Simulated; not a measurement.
**Na6N: one candidate of a structure search**

Aim: relax a trial structure of Na6N and see where it ends.

Computed with an electronic-structure code (DFT PBE, scalar-relativistic, plane waves, PAW, unless a step's input says otherwise).

## 1. The starting structure

It takes space group Pm-3m (No. 221, cubic). The conventional cell has a = 5.029 Å, b = 5.029 Å, c = 5.029 Å, α = 90.00°, β = 90.00°, γ = 90.00°. Na (site symmetry 4mm) has 5 Na at 2.02 to 2.13 Å as nearest neighbours. N (site symmetry m-3m) is surrounded by 24 Na at 3.70 Å.

Coordinates:

```cif
data_structure
_symmetry_space_group_name_H-M 'P 1'
_symmetry_Int_Tables_number 1
_cell_length_a 5.0286
_cell_length_b 5.0286
_cell_length_c 5.0286
_cell_angle_alpha 90.000
_cell_angle_beta 90.000
_cell_angle_gamma 90.000
_cell_volume 127.16
loop_
_atom_site_label
_atom_site_type_symbol
_atom_site_fract_x
_atom_site_fract_y
_atom_site_fract_z
_atom_site_occupancy
Na1 Na 0.00000 0.00000 0.29940 1
Na2 Na 0.00000 0.00000 0.70060 1
Na3 Na 0.29940 0.00000 0.00000 1
Na4 Na 0.70060 0.00000 0.00000 1
Na5 Na 0.00000 0.29940 0.00000 1
Na6 Na 0.00000 0.70060 0.00000 1
N1 N 0.50000 0.50000 0.50000 1
```

The cell is invented: species swapped into a database cell of SmB6 (Pm-3m, No. 221), with N on the Sm sites and Na on the B sites. The dimensions are guesses.

## 2. The guess as it stands, on a coarse mesh

The input, input.yaml:

```yaml
crystal:
  lattice:
    - [5.02857995, 0.0, 0.0]
    - [0.0, 5.02857995, 0.0]
    - [0.0, 0.0, 5.02857995]
  atoms:
    - { symbol: Na, position: [0.0, 0.0, 0.2994] }
    - { symbol: Na, position: [0.0, 0.0, 0.7006] }
    - { symbol: Na, position: [0.2994, 0.0, 0.0] }
    - { symbol: Na, position: [0.7006, 0.0, 0.0] }
    - { symbol: Na, position: [0.0, 0.2994, 0.0] }
    - { symbol: Na, position: [0.0, 0.7006, 0.0] }
    - { symbol: "N", position: [0.5, 0.5, 0.5] }
basis:
  ecutwfc: 420
kpoints:
  mp_grid: { grid: [4, 4, 4] }
hamiltonian:
  xc: pbe
scf:
  occupations: { method: gaussian, width: 0.1 }
  lower_state_search: "off"
output:
  forces: true
  stress: true
  eigenvalues: true
```

Launch:

```
dft run input.yaml --threads 1 --pin off --max-ram 2048MiB --backend cpu --events-out ev --progress --plain --runs-dir out
```

What it wrote, cut to the lines that bear on the results:

```text
[...]
SCF converged after 12 iterations
Free energy (F): -9280.468396 eV
[...]
E sigma→0 (E₀):  -9280.464239 eV
Entropy (-TS):   -0.008315 eV (-1.188 meV/atom)
Fermi energy:    5.928860 eV
[...]
--- Forces (eV/Å), atoms counted from 1 ---
  atom   1  Na     0.00000000     0.00000000     5.33600114
  atom   2  Na     0.00000000     0.00000000    -5.33600114
  atom   3  Na     5.33600114     0.00000000     0.00000000
  atom   4  Na    -5.33600114    -0.00000000     0.00000000
  atom   5  Na    -0.00000000     5.33600114     0.00000000
  atom   6  Na     0.00000000    -5.33600114     0.00000000
  atom   7  N      0.00000000    -0.00000000     0.00000000
[...]
--- Stress (GPa, compression-positive) ---
       31.598149       0.000000       0.000000
        0.000000      31.598149       0.000000
        0.000000       0.000000      31.598149
  P = ⅓ Tr σ = 31.5981 GPa (315.981 kbar)
--- Band table (eV; the first three rows and the last of 10) ---
[...]
```

Wall time 2.5 s (1 thread of Intel Xeon Platinum 8488C (Sapphire Rapids), shared host); peak memory 0.41 GiB.

The probe gives pressure 31.6 GPa, largest force 5.34 eV/Å, gap on this mesh none (metal). A cheap, loose relaxation comes first.

[end of part 1 of 4]
